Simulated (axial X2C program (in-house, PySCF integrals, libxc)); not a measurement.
**OsCl⁺: bond curves with and without spin–orbit coupling**

What are the state, bond length, wavenumber and bond energy of OsCl⁺, and what does spin–orbit coupling change?

Program: an in-house X2C program for linear molecules on PySCF integrals. Level of theory: all-electron X2C, Os dyall-cv3z, Cl dyall-av3z. These are calculated values, not measurements.

## (1) Set-up

The input, task.json:

```json
{"zs": [76, 17], "q": 1, "bas": ["dyall-cv3z", "dyall-av3z"], "levels": ["PBE0", "HF", "LDA"], "cc": true, "r0": 2.28, "thr": -2.0, "nmax": 90, "npts": 10, "nst": 2, "ntry": 6}
```

Keys: zs atomic numbers; q charge; bas basis sets; levels methods (HF also brings MP2); cc coupled cluster on or off; r0 starting distance in Å; thr threshold in hartree for freezing inner shells (an s shell follows its p shell); nmax most natural virtual spinors; npts points asked for on the curve; nst determinants followed; ntry starts of the search.

Run with:

```sh
python so2c.py task.json out
```

Spin-free means the one-electron spin-free X2C Hamiltonian; two-component (2c) means X2C with spin–orbit coupling and atomic mean-field two-electron Coulomb and Gaunt terms. Basis: Os dyall-cv3z contracted to [13s14p9d6f4g], Cl dyall-av3z contracted to [9s8p3d2f]; Gaussian nuclei, density fitting. Masses: Os 191.961 u, Cl 34.969 u.

Notation: σ, π±, δ± give the projection m of an orbital's angular momentum (0, ±1, ±2), α and β its spin, Λ and M_S the sums; ω is the projection of a spinor's total angular momentum and Ω the sum. Logs are in hartree.

The results follow Hamiltonian by Hamiltonian and level by level.

## (2) Which state to follow

PBE0 moves the distance from 2.280 Å to 2.133 Å and compares determinants there.

Spin-free determinants:

| ΔE (eV) | state | open shells |
| --- | --- | --- |
| 0.00 | M_S = 2, Λ = 2 | beyond closed shells: σα, π+α, π-α, δ+α, δ+β, δ-α |
| 0.05 | M_S = 2, Λ = 0 | beyond closed shells: π+α, π-α, δ+α, δ-α |
| 0.19 | M_S = 2, Λ = 1 | beyond closed shells: σα, π+α, π+β, π-α, δ+α, δ-α |
| 0.98 | M_S = 3, Λ = 0 | beyond closed shells: 2 × σα, π+α, π-α, δ+α, δ-α |
| 1.08 | M_S = 1, Λ = 2 | beyond closed shells: σβ, π+α, π-α, δ+α, δ+β, δ-α |
| 1.33 | M_S = 1, Λ = 4 | beyond closed shells: σα, π+α, π+β, δ+α, δ+β, δ-α |
| 1.33 | M_S = 1, Λ = 2 | beyond closed shells: σα, π+β, π-α, δ+α, δ+β, δ-α |

Two-component determinants:

| ΔE (eV) | state | open shells |
| --- | --- | --- |
| 0.00 | Ω = 4 | excess of +ω over −ω: ω = 3/2, ω = 5/2 |
| 0.26 | Ω = 3 | excess of +ω over −ω: ω = 1/2, ω = 5/2 |
| 0.41 | Ω = 2 | excess of +ω over −ω: ω = -1/2, ω = 5/2 |
| 0.68 | Ω = 1 | excess of +ω over −ω: ω = -3/2, ω = 5/2 |
| 1.10 | Ω = 2 | excess of +ω over −ω: 2 × ω = 1/2, ω = -3/2, ω = 5/2 |
| 1.19 | Ω = 3 | excess of +ω over −ω: 2 × ω = -1/2, ω = 3/2, ω = 5/2 |
| 1.28 | Ω = 1 | excess of +ω over −ω: ω = -1/2, ω = 3/2 |

## (3) PBE0, spin-free

State followed: M_S = 2, Λ = 2 (beyond closed shells: σα, π+α, π-α, δ+α, δ+β, δ-α). The scan is laid around 2.133 Å, a first estimate of the minimum, and this SCF restarts from the orbitals of the search.

Output at 2.133 Å:

```text
spin-free X2C-1e  PBE0
basis functions 240  fitting functions 1189  grid points 5080
iter        total energy     max residual
   1     -17716.694694207     1.90e-05
   2     -17716.694694209     1.85e-05
   3     -17716.694694219     7.00e-06
   4     -17716.694694220     2.68e-06
converged
one-electron -24918.69551293  Coulomb 7254.15530030  exact exchange -91.71767248  xc functional -280.96984075  nuclear repulsion 320.53303165
```

Along the bond, energies from the lowest point:

```csv
R (Å),E (eV),μ (D),HOMO (eV),LUMO (eV),iterations
2.005,0.1931,-1.30,-12.99,-10.25,12
2.069,0.0330,-1.53,-13.03,-10.26,12
2.133,0.0000,-1.77,-13.08,-10.28,4
2.208,0.0783,-2.04,-13.15,-10.31,13
2.282,0.2452,-2.30,-13.23,-10.40,13
2.378,0.5423,-2.60,-13.33,-10.67,13
```

Dipoles are positive if Cl is the positive end and refer to the centre of mass.

Outer orbitals at the reference distance:

| symmetry | occupied | ε (eV) | atomic character |
| --- | --- | --- | --- |
| σα | yes | -29.82 | 73% Cl s, 10% Os d, 7% Os p |
| σβ | yes | -29.42 | 72% Cl s, 10% Os d, 8% Os p |
| σα | yes | -18.68 | 56% Cl p, 33% Os d, 5% Cl s |
| σβ | yes | -17.97 | 70% Cl p, 17% Os d, 5% Cl s |
| π+α | yes | -17.65 | 55% Os d, 40% Cl p |
| π-α | yes | -17.65 | 55% Os d, 40% Cl p |
| π+β | yes | -16.11 | 71% Cl p, 20% Os d, 4% Os f |
| π-β | yes | -16.09 | 71% Cl p, 20% Os d, 4% Os f |
| δ+α | yes | -15.50 | 99% Os d |
| δ-α | yes | -15.50 | 99% Os d |
| σα | yes | -14.80 | 43% Os d, 35% Os s, 18% Cl p |
| π+α | yes | -14.56 | 45% Cl p, 43% Os d, 4% Os p |
| π-α | yes | -14.56 | 45% Cl p, 43% Os d, 4% Os p |
| δ+β | yes | -13.08 | 99% Os d |
| σβ | no | -10.28 | 50% Os d, 34% Os s, 11% Cl p |
| π+β | no | -9.95 | 75% Os d, 15% Cl p, 4% Cl d |
| σα | no | -9.91 | 33% Os p, 31% Os s, 17% Cl p |
| π-β | no | -9.83 | 76% Os d, 14% Cl p, 4% Cl d |

PBE0 fields in the half plane through the axis: z from -2.4 to 4.5 Å across, distance from the axis 0.15 to 2.25 Å upwards; Os lies at z = 0 and Cl at z = 2.133 Å; the ELF is damped to zero where the density is low.

log10 density (e/bohr³). Ten even steps from '0' (-5.42 ) to '9' (1.83 ):
```
011222233332222222211100
012223333333333333222110
112333444444444444332210
122344455544445544433211
123345556555555555443321
123445666665566666544321
123455678766666666554321
123456789876667976654322
```

ELF. Ten even steps from '0' (0.00 ) to '9' (0.90 ):
```
000000000000000000000000
000001111110001111000000
000011232211113444210000
000012333321246777531000
000012444422478999752000
000013566632589999863000
000013653653684139973100
000003653563772865974100
```

Re = 2.121 Å, ωe = 472 cm⁻¹, ωexe = 1.38 cm⁻¹, Be = 0.1267 cm⁻¹, De = 3.20 eV, μ = -1.72 D.

## (4) HF, spin-free

The SCF at the reference distance of 2.133 Å:

```text
spin-free X2C-1e  HF
basis functions 240  fitting functions 1189  grid points 5080
iter        total energy     max residual
   1     -17710.877870921     1.16e+00
   2     -17710.928965230     1.91e-02
   3     -17710.932533116     1.77e-02
   4     -17710.933621275     2.23e-03
   5     -17710.934122007     1.49e-03
   6     -17710.934338564     9.17e-04
   7     -17710.934437101     5.66e-04
   8     -17710.934472665     1.70e-04
   9     -17710.934475475     8.59e-05
  10     -17710.934475950     2.94e-05
  11     -17710.934476067     1.54e-05
  12     -17710.934476097     6.48e-06
  13     -17710.934476104     2.64e-06
  14     -17710.934476105     9.75e-07
converged
one-electron -24919.63769134  Coulomb 7255.31280767  exact exchange -367.14262408  xc functional 0.00000000  nuclear repulsion 320.53303165
```

Re = 2.205 Å, ωe = 412 cm⁻¹, Be = 0.1172 cm⁻¹, De = 1.13 eV, μ = -4.00 D.

## (5) LDA, spin-free

Output at 2.133 Å:

```text
spin-free X2C-1e  LDA
basis functions 240  fitting functions 1189  grid points 5080
iter        total energy     max residual
   1     -17704.739179471     1.57e+00
   2     -17704.750193174     1.99e-02
   3     -17704.648788902     4.53e-02
   4     -17704.754237760     2.35e-02
   5     -17704.763477690     5.84e-04
   6     -17704.763437911     1.02e-03
   7     -17704.763486914     1.48e-04
   8     -17704.763487639     6.26e-05
   9     -17704.763487721     1.53e-05
  10     -17704.763487731     1.47e-06
  11     -17704.763487731     7.45e-07
converged
one-electron -24916.68259697  Coulomb 7251.92769971  exact exchange 0.00000000  xc functional -360.54162213  nuclear repulsion 320.53303165
```

Re = 2.091 Å, ωe = 493 cm⁻¹, ωexe = 1.41 cm⁻¹, Be = 0.1303 cm⁻¹, De = 4.64 eV, μ = -0.71 D.

## (6) Correlated methods, spin-free

Correlated methods: 14 electrons correlated (frozen shells, counted by type: Os 5 s, 4 p, 2 d, 1 f; Cl 2 s, 1 p), 296 virtual spinors in MP2, 90 natural virtuals in coupled cluster.

Output of the correlated part at 2.133 Å:

```text
correlated 14  virtual 296  natural virtual 90  E(MP2) -0.358861124  MP2 remainder -0.024719442
iter   CCSD correlation   residual
   1     -0.342056725   1.25e-01
   2     -0.349437986   6.03e-02
   3     -0.353281758   2.97e-02
   4     -0.353725266   1.32e-02
   5     -0.353963692   5.30e-03
   6     -0.354003207   1.86e-03
   7     -0.354003161   6.55e-04
   8     -0.354010140   2.97e-04
   9     -0.354004107   1.44e-04
  10     -0.354005709   5.71e-05
  11     -0.354004823   2.46e-05
  12     -0.354005170   1.16e-05
  13     -0.354005129   5.61e-06
  14     -0.354005085   2.58e-06
  15     -0.354005063   1.22e-06
  16     -0.354005049   5.81e-07
(T) -0.015845021  T1 0.0386  D1 0.0883  max T2 0.043
```

T1 in the output is the amplitude norm over the root of the electron number; divide by √2 for the Lee–Taylor value.

MP2: Re = 2.124 Å, ωe = 463 cm⁻¹, Be = 0.1263 cm⁻¹, De = 3.04 eV.

CCSD: Re = 2.145 Å, ωe = 451 cm⁻¹, ωexe = 1.24 cm⁻¹, Be = 0.1239 cm⁻¹, De = 2.80 eV. T1 at Re = 0.027 (Lee–Taylor, the printed value over √2).

CCSD(T): Re = 2.143 Å, ωe = 453 cm⁻¹, ωexe = 1.13 cm⁻¹, Be = 0.1241 cm⁻¹, De = 2.96 eV. T1 at Re = 0.027 (Lee–Taylor, the printed value over √2).

## (7) A higher determinant, spin-free

State: M_S = 2, Λ = 0 (beyond closed shells: π+α, π-α, δ+α, δ-α).

Output at the reference distance:

```text
spin-free X2C-1e  PBE0
basis functions 240  fitting functions 1189  grid points 5080
iter        total energy     max residual
   1     -17716.692914711     1.33e-05
   2     -17716.692914712     1.94e-05
converged
one-electron -24915.77639584  Coulomb 7251.18436693  exact exchange -91.70258553  xc functional -280.93133192  nuclear repulsion 320.53303165
```

```csv
R (Å),E above the lowest PBE0 point (eV)
2.005,0.230
2.069,0.077
2.133,0.048
2.208,0.128
2.282,0.294
2.378,0.584
```

Re = 2.118 Å, ωe = 468 cm⁻¹, ωexe = 1.46 cm⁻¹, Be = 0.127 cm⁻¹, μ = -1.66 D. Te = 0.05 eV.

## (8) The spin-free curves together

Energy (eV) of the followed determinant, spin-free, from each level's lowest point:

```csv
R (Å),PBE0,HF,MP2,CCSD,CCSD(T),LDA
2.005,0.193,0.509,0.200,0.271,0.265,0.106
2.069,0.033,0.213,0.038,0.071,0.068,0.000
2.133,0.000,0.054,0.000,0.000,0.000,0.015
2.208,0.078,0.000,0.071,0.038,0.041,0.143
2.282,0.245,0.049,0.231,0.168,0.175,0.353
2.378,0.542,0.211,0.530,0.426,0.438,0.697
```

## (9) PBE0, 2c

State followed: Ω = 4 (excess of +ω over −ω: ω = 3/2, ω = 5/2). The scan is laid around 2.133 Å, a first estimate of the minimum, and this SCF restarts from the orbitals of the search.

The SCF at the reference distance of 2.133 Å:

```text
two-component X2C + atomic mean field  PBE0
basis functions 240  fitting functions 1189  grid points 5080
iter        total energy     max residual
   1     -17716.586230272     1.16e-05
   2     -17716.586230288     1.05e-05
   3     -17716.586230294     7.78e-06
   4     -17716.586230298     3.92e-06
   5     -17716.586230299     1.37e-06
converged
one-electron -24900.67386522  Coulomb 7251.66245270  exact exchange -91.69093483  xc functional -280.94242787  nuclear repulsion 320.53303165  atomic mean-field constant -15.47448672
```

Along the bond, energies from the lowest point:

```csv
R (Å),E (eV),μ (D),HOMO (eV),LUMO (eV),iterations
2.005,0.2056,-1.34,-13.27,-10.21,14
2.069,0.0392,-1.58,-13.33,-10.22,14
2.133,0.0000,-1.82,-13.40,-10.25,5
2.208,0.0715,-2.09,-13.47,-10.40,14
2.282,0.2325,-2.35,-13.56,-10.55,14
2.378,0.5235,-2.65,-13.66,-10.75,14
```

Dipoles are positive if Cl is the positive end and refer to the centre of mass.

Outer spinors at the reference distance:

```csv
ω,occupied,ε (eV),atomic character,λ mixture
1/2,yes,-29.77,"73% Cl s, 10% Os d, 7% Os p",100% σ
-1/2,yes,-29.39,"72% Cl s, 10% Os d, 8% Os p",100% σ
1/2,yes,-18.63,"56% Cl p, 34% Os d, 5% Cl s","99% σ, 1% π"
-1/2,yes,-18.08,"58% Cl p, 32% Os d, 4% Cl s","75% σ, 25% π"
-1/2,yes,-17.60,"50% Cl p, 42% Os d","75% π, 25% σ"
3/2,yes,-17.49,"52% Os d, 42% Cl p",100% π
1/2,yes,-16.19,"68% Cl p, 23% Os d, 4% Os f","97% π, 3% σ"
-3/2,yes,-16.19,"52% Os d, 42% Cl p, 2% Os f","64% π, 36% δ"
-3/2,yes,-15.73,"66% Os d, 30% Cl p","62% δ, 38% π"
5/2,yes,-15.01,99% Os d,100% δ
1/2,yes,-14.78,"41% Os d, 33% Os s, 22% Cl p","95% σ, 5% π"
-1/2,yes,-14.68,"48% Cl p, 40% Os d, 5% Os p","97% π, 3% σ"
3/2,yes,-14.44,"49% Os d, 41% Cl p, 4% Os f","90% π, 10% δ"
3/2,yes,-13.40,"95% Os d, 3% Cl p","89% δ, 11% π"
1/2,no,-10.25,"50% Os d, 15% Cl p, 15% Os s","66% π, 34% σ"
-1/2,no,-10.24,"49% Os d, 35% Os s, 10% Cl p","98% σ, 2% π"
1/2,no,-9.71,"36% Os d, 24% Os p, 17% Os s","69% σ, 31% π"
-3/2,no,-9.60,"76% Os d, 13% Cl p, 4% Cl d","98% π, 2% δ"
```

PBE0 fields in the half plane through the axis: z from -2.4 to 4.5 Å across, distance from the axis 0.15 to 2.25 Å upwards; Os lies at z = 0 and Cl at z = 2.133 Å; the ELF is damped to zero where the density is low.

log10 density (e/bohr³). Ten even steps from ' ' (-5.41 ) to '@' (1.83 ):
```
  ....::::::::--------::::::::::::::::......    
  ..::::::--------------------------::::::....  
....::------========================----::::..  
..::::--======++++++========++++======----::....
..::----==++++++**++++++++++++++++++====----::..
..::--====++**********++++**********++====--::..
..::--==++++**##%%##****************++++==--::..
..::--==++**##%%@@%%##******##@@##****++==--::::
```

ELF. Ten even steps from '0' (0.00 ) to '9' (0.90 ):
```
000000000000000000000000
000001111110001111000000
000011222211123444210000
000012333321246777531000
000012444422478999752000
000013566632589999863000
000013654653684139974100
000003653563772865974100
```

Re = 2.125 Å, ωe = 468 cm⁻¹, ωexe = 1.35 cm⁻¹, Be = 0.1263 cm⁻¹, De = 3.34 eV, μ = -1.79 D.

## (10) HF, 2c

Output at 2.133 Å:

```text
two-component X2C + atomic mean field  HF
basis functions 240  fitting functions 1189  grid points 5080
iter        total energy     max residual
   1     -17710.716606930     1.16e+00
   2     -17710.767914117     1.92e-02
   3     -17710.771421940     1.78e-02
   4     -17710.772508085     2.21e-03
   5     -17710.773008251     1.39e-03
   6     -17710.773233117     8.24e-04
   7     -17710.773345445     5.17e-04
   8     -17710.773397282     2.44e-04
   9     -17710.773406316     1.77e-04
  10     -17710.773410671     1.25e-04
  11     -17710.773414279     5.53e-05
  12     -17710.773415479     3.50e-05
  13     -17710.773415678     2.34e-05
  14     -17710.773415755     1.56e-05
  15     -17710.773415808     6.72e-06
  16     -17710.773415818     3.59e-06
  17     -17710.773415820     1.83e-06
  18     -17710.773415821     7.19e-07
converged
one-electron -24901.65045377  Coulomb 7252.85327522  exact exchange -367.03478220  xc functional 0.00000000  nuclear repulsion 320.53303165  atomic mean-field constant -15.47448672
```

No constants are quoted: too few points lie around the minimum for a second fit to confirm the first.

## (11) LDA, 2c

The SCF at the reference distance of 2.133 Å:

```text
two-component X2C + atomic mean field  LDA
basis functions 240  fitting functions 1189  grid points 5080
iter        total energy     max residual
   1     -17704.660403534     1.57e+00
   2     -17704.671379684     1.98e-02
   3     -17704.572095046     4.36e-02
   4     -17704.675370572     2.29e-02
   5     -17704.684768448     6.99e-04
   6     -17704.684727039     1.06e-03
   7     -17704.684780986     1.56e-04
   8     -17704.684781915     5.87e-05
   9     -17704.684781991     1.44e-05
  10     -17704.684782000     1.51e-06
  11     -17704.684782000     7.43e-07
converged
one-electron -24898.65401776  Coulomb 7249.42676318  exact exchange 0.00000000  xc functional -360.51607235  nuclear repulsion 320.53303165  atomic mean-field constant -15.47448672
```

Re = 2.095 Å, ωe = 488 cm⁻¹, ωexe = 1.38 cm⁻¹, Be = 0.1299 cm⁻¹, De = 4.67 eV, μ = -0.78 D.

## (12) MP2 and beyond, 2c

Correlated methods: 14 electrons correlated (frozen shells, counted by type: Os 5 s, 4 p, 2 d, 1 f; Cl 2 s, 1 p), 296 virtual spinors in MP2, 90 natural virtuals in coupled cluster.

Output of the correlated part at 2.133 Å:

```text
correlated 14  virtual 296  natural virtual 90  E(MP2) -0.359444777  MP2 remainder -0.024777933
iter   CCSD correlation   residual
   1     -0.342753796   1.23e-01
   2     -0.350075362   5.93e-02
   3     -0.353843223   2.93e-02
   4     -0.354270047   1.31e-02
   5     -0.354506596   5.44e-03
   6     -0.354551454   2.20e-03
   7     -0.354554104   1.06e-03
   8     -0.354567497   6.62e-04
   9     -0.354557081   4.06e-04
  10     -0.354562532   2.12e-04
  11     -0.354560417   1.09e-04
  12     -0.354562412   6.30e-05
  13     -0.354562244   3.42e-05
  14     -0.354562153   1.86e-05
  15     -0.354562190   1.11e-05
  16     -0.354562174   6.28e-06
(T) -0.015757867  T1 0.0378  D1 0.0878  max T2 0.040
```

MP2: Re = 2.130 Å, ωe = 459 cm⁻¹, Be = 0.1256 cm⁻¹, De = 3.03 eV.

CCSD: Re = 2.151 Å, ωe = 448 cm⁻¹, ωexe = 1.2 cm⁻¹, Be = 0.1232 cm⁻¹, De = 2.81 eV. T1 at Re = 0.027 (Lee–Taylor, the printed value over √2).

CCSD(T): Re = 2.149 Å, ωe = 449 cm⁻¹, ωexe = 1.11 cm⁻¹, Be = 0.1234 cm⁻¹, De = 2.95 eV. T1 at Re = 0.027 (Lee–Taylor, the printed value over √2).

## (13) A higher determinant, 2c

State: Ω = 3 (excess of +ω over −ω: ω = 1/2, ω = 5/2).

Output at the reference distance:

```text
two-component X2C + atomic mean field  PBE0
basis functions 240  fitting functions 1189  grid points 5080
iter        total energy     max residual
   1     -17716.576555471     4.07e-06
   2     -17716.576555476     2.49e-06
   3     -17716.576555477     2.14e-06
converged
one-electron -24899.38227476  Coulomb 7250.37008506  exact exchange -91.68884559  xc functional -280.93406512  nuclear repulsion 320.53303165  atomic mean-field constant -15.47448672
```

```csv
R (Å),E above the lowest PBE0 point (eV)
2.005,0.590
2.069,0.360
2.133,0.263
2.208,0.279
2.282,0.395
2.378,0.644
```

Re = 2.160 Å, ωe = 453 cm⁻¹, Be = 0.1222 cm⁻¹, μ = -1.99 D. Te = 0.26 eV.

## (14) The 2c curves together

Energy (eV) of the followed determinant, 2c, from each level's lowest point:

```csv
R (Å),PBE0,HF,MP2,CCSD,CCSD(T),LDA
2.005,0.206,0.524,0.219,0.289,0.284,0.111
2.069,0.039,0.222,0.047,0.080,0.077,0.000
2.133,0.000,0.058,0.000,0.000,0.000,0.009
2.208,0.072,0.000,0.062,0.028,0.032,0.130
2.282,0.233,0.046,0.214,0.151,0.157,0.333
2.378,0.523,0.207,0.504,0.401,0.413,0.669
```

Time for the job: 3.6 min (1 thread of Arm Neoverse V2, shared host).

## (15) Constants

Lowest determinant that the search found at its distance, spin-free: M_S = 2, Λ = 2 (beyond closed shells: σα, π+α, π-α, δ+α, δ+β, δ-α).

Lowest determinant that the search found at its distance, 2c: Ω = 4 (excess of +ω over −ω: ω = 3/2, ω = 5/2).

```
Hamiltonian    level  Re (Å)  ωe (cm⁻¹)  De (eV)  μ (D)
  spin-free     PBE0   2.121        472     3.20  -1.72
  spin-free       HF   2.205        412     1.13  -4.00
  spin-free      MP2   2.124        463     3.04    n/a
  spin-free     CCSD   2.145        451     2.80    n/a
  spin-free  CCSD(T)   2.143        453     2.96    n/a
  spin-free      LDA   2.091        493     4.64  -0.71
         2c     PBE0   2.125        468     3.34  -1.79
         2c      MP2   2.130        459     3.03    n/a
         2c     CCSD   2.151        448     2.81    n/a
         2c  CCSD(T)   2.149        449     2.95    n/a
         2c      LDA   2.095        488     4.67  -0.78
```

Dipoles are positive if Cl is the positive end and refer to the centre of mass. No constants: 2c HF (too few points lie around the minimum for a second fit to confirm the first).

Time per point (s) on 1 thread of Arm Neoverse V2, shared host (2c runs; CCSD comes with the CCSD(T) run); the times are rough: PBE0 1.1, MP2 1.6, CCSD(T) 6.9, LDA 0.33.

In words: At CCSD(T), going from spin-free to two-component changes Re by +6 mÅ, ωe by -0.9 %; the spin-free picture holds up (part of it comes from the scalar share of the two-electron terms). De moves by -0.01 eV; both De rest on single-determinant atoms, which can miss part of an open shell's spin–orbit lowering.

De refers to Os+ + Cl, each in the lowest determinant found, which need not be this curve's own limit. Each curve is one determinant whose occupation by symmetry is held fixed; it was picked as the lowest of a PBE0 search that is not exhaustive. Dissociation energies refer to the lowest single-determinant-based atoms at the same level and basis. Density functionals use the spin component along the axis (collinear). CCSD and (T) use frozen natural virtuals with an MP2 correction for the truncation. With several unpaired electrons one determinant need not be a pure state. At some level an empty orbital lies below a filled one. T1 at Re is 0.027 (Lee–Taylor), above the customary mark of 0.02.
